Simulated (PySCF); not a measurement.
# C6H12O2 (methyl valerate): levels of theory compared

Wanted: a comparison of 3 runs (B2PLYP/def2-SVP, M06-2X/def2-SVP, TPSS/def2-SVP) of C6H12O2 (methyl valerate). Input form: a Python script.

The calculation is run with PySCF 2.14.0.

## Step 1: The system as given

C6H12O2 has 20 atoms, charge 0, and is taken as a singlet. As SMILES, `CCCCC(=O)OC`. The coordinates come from a PBE0-D4/def2-TZVP relaxation. This is one conformer, not always the lowest.

Some bond lengths: C1–C2 1.518 Å, C2–C3 1.520 Å, C3–C4 1.525 Å, C4–C5 1.504 Å, C5–O6 1.202 Å, C5–O7 1.342 Å, O7–C8 1.423 Å, C1–H9 1.094 Å, C1–H10 1.092 Å, C1–H11 1.094 Å, C2–H12 1.096 Å, C2–H13 1.096 Å, C3–H14 1.095 Å, C3–H15 1.094 Å, C4–H16 1.095 Å, C4–H17 1.091 Å. Some angles: C1–C2–C3 112.6°, C2–C3–C4 113.2°, C3–C4–C5 113.5°, C4–C5–O6 125.5°, C4–C5–O7 111.4°, O6–C5–O7 123.0°, C5–O7–C8 115.3°, C1–C2–H12 109.9°, C1–C2–H13 109.5°, C3–C2–H12 109.3°.

## Step 2: The energy at B2PLYP/def2-SVP (run 1)

File mol.xyz:

```xyz
20

C      2.430880    -1.010240     1.073870
C      1.002890    -0.495690     1.106520
C      0.078190    -1.278380     0.188420
C     -1.363980    -0.784240     0.223650
C     -1.517700     0.649820    -0.201560
O     -2.053110     1.514560     0.438440
O     -0.981940     0.861880    -1.413500
C     -1.081670     2.196050    -1.896890
H      2.848560    -0.947150     0.065160
H      3.079460    -0.435750     1.738740
H      2.479920    -2.057580     1.385190
H      0.615530    -0.536680     2.130830
H      0.988700     0.562820     0.822350
H      0.089100    -2.335330     0.475140
H      0.452330    -1.230180    -0.838480
H     -1.980630    -1.393810    -0.444700
H     -1.782770    -0.861650     1.228020
H     -2.126690     2.495670    -1.988040
H     -0.577810     2.888800    -1.221230
H     -0.599260     2.197090    -2.871930
```

File calc.py:

```python
from pyscf import gto, dft, mp

system = gto.M(
    atom='mol.xyz',
    verbose=3,
    charge=0,
    basis='def2-svp',
    max_memory=1860,
)

ks = dft.RKS(system)
ks.xc = '0.53*HF + 0.47*B88, 0.73*LYP'
ks.grids.level = 5
ks.conv_tol = 1e-10
ks.kernel()
if not ks.converged:
    ks = ks.newton().run(ks.mo_coeff, ks.mo_occ)

pt = mp.MP2(ks, frozen=8).run()
e_final = ks.e_tot + 0.27 * pt.e_corr
print('PT2 part  %.8f' % (0.27 * pt.e_corr))
print('Final energy', e_final)
```

Started as:

```bash
OMP_NUM_THREADS=1 python calc.py
```

Log:

```text
converged SCF energy = -385.233757017636
E(RMP2) = -386.705214093822  E_corr = -1.47145707618574
E(SCS-RMP2) = -386.685826910537  E_corr = -1.45206989290014
PT2 part  -0.39729341
Final energy -385.6310504282066
```

It took 80 s on 1 thread of Intel Xeon at 2.70GHz, shared host; peak memory 1.5 GiB.

## Step 3: A single-point energy at M06-2X/def2-SVP (run 2)

File job.py:

```python
from pyscf import gto, dft

mol = gto.Mole()
mol.atom = '''
C    2.430880  -1.010240   1.073870
C    1.002890  -0.495690   1.106520
C    0.078190  -1.278380   0.188420
C   -1.363980  -0.784240   0.223650
C   -1.517700   0.649820  -0.201560
O   -2.053110   1.514560   0.438440
O   -0.981940   0.861880  -1.413500
C   -1.081670   2.196050  -1.896890
H    2.848560  -0.947150   0.065160
H    3.079460  -0.435750   1.738740
H    2.479920  -2.057580   1.385190
H    0.615530  -0.536680   2.130830
H    0.988700   0.562820   0.822350
H    0.089100  -2.335330   0.475140
H    0.452330  -1.230180  -0.838480
H   -1.980630  -1.393810  -0.444700
H   -1.782770  -0.861650   1.228020
H   -2.126690   2.495670  -1.988040
H   -0.577810   2.888800  -1.221230
H   -0.599260   2.197090  -2.871930
'''
mol.verbose = 3
mol.max_memory = 1860
mol.basis = 'def2-svp'
mol.charge = 0
mol.build()

ks = dft.RKS(mol)
ks.xc = 'm06-2x'
ks.grids.level = 5
ks.conv_tol = 1e-10
ks.kernel()
if not ks.converged:
    ks = ks.newton().run(ks.mo_coeff, ks.mo_occ)

e_tot = ks.e_tot
print(f'total energy: {e_tot:.8f} hartree')
```

Started as:

```bash
OMP_NUM_THREADS=1 python job.py
```

Log:

```text
converged SCF energy = -385.855463835812
total energy: -385.85546384 hartree
```

It took 2.9 min on 1 thread of Intel Xeon at 2.70GHz, shared host; peak memory 1.6 GiB.

## Step 4: A single-point energy at TPSS/def2-SVP (run 3)

File calc.py:

```python
from pyscf import gto, dft

molecule = gto.Mole()
molecule.atom = '''
C        2.430880      -1.010240       1.073870
C        1.002890      -0.495690       1.106520
C        0.078190      -1.278380       0.188420
C       -1.363980      -0.784240       0.223650
C       -1.517700       0.649820      -0.201560
O       -2.053110       1.514560       0.438440
O       -0.981940       0.861880      -1.413500
C       -1.081670       2.196050      -1.896890
H        2.848560      -0.947150       0.065160
H        3.079460      -0.435750       1.738740
H        2.479920      -2.057580       1.385190
H        0.615530      -0.536680       2.130830
H        0.988700       0.562820       0.822350
H        0.089100      -2.335330       0.475140
H        0.452330      -1.230180      -0.838480
H       -1.980630      -1.393810      -0.444700
H       -1.782770      -0.861650       1.228020
H       -2.126690       2.495670      -1.988040
H       -0.577810       2.888800      -1.221230
H       -0.599260       2.197090      -2.871930
'''
molecule.max_memory = 1860
molecule.basis = 'def2-svp'
molecule.spin = 0
molecule.verbose = 3
molecule.build()

mf = dft.RKS(molecule)
mf.xc = 'tpss'
mf.conv_tol = 1e-10
mf.grids.level = 5
mf.kernel()
if not mf.converged:
    mf = mf.newton().run(mf.mo_coeff, mf.mo_occ)

etot = mf.e_tot
print(f'total energy: {etot:.8f} hartree')
```

Started as:

```bash
OMP_NUM_THREADS=1 python calc.py
```

Log:

```text
converged SCF energy = -386.106666760327
total energy: -386.10666676 hartree
```

Wall time 3 min (1 thread of Intel Xeon at 2.70GHz, shared host); peak memory 1.6 GiB.

## Step 5: All runs side by side

| run | level | frozen core orbitals | energy (Eh) | dipole moment (D) | HOMO energy (eV) | LUMO energy (eV) | wall time |
| --- | --- | --- | --- | --- | --- | --- | --- |
| 1 | B2PLYP/def2-SVP | 8 | -385.631050 | 1.89 | -9.29 | 2.17 | 80 s |
| 2 | M06-2X/def2-SVP | – | -385.855464 | 1.82 | -9.33 | 1.64 | 2.9 min |
| 3 | TPSS/def2-SVP | – | -386.106667 | 1.78 | -6.04 | -0.37 | 3 min |

## Step 6: What came out

| quantity | value |
| --- | --- |
| run 3: total energy | -386.10667 Eh |
| run 3: dipole moment | 1.78 D |
| run 3: HOMO energy | -6.04 eV |
| run 3: LUMO energy | -0.37 eV |
| run 3: HOMO–LUMO gap | 5.67 eV |

The dipole moment (its size) runs from 1.78 D (TPSS/def2-SVP) to 1.89 D (B2PLYP/def2-SVP). A double hybrid's value is that of its SCF part. The HOMO–LUMO gap runs from 5.67 eV (TPSS/def2-SVP) to 11.46 eV (B2PLYP/def2-SVP). Totals of different functionals can't be ranked against each other. All runs together took 7.2 min, the longest 3 min.
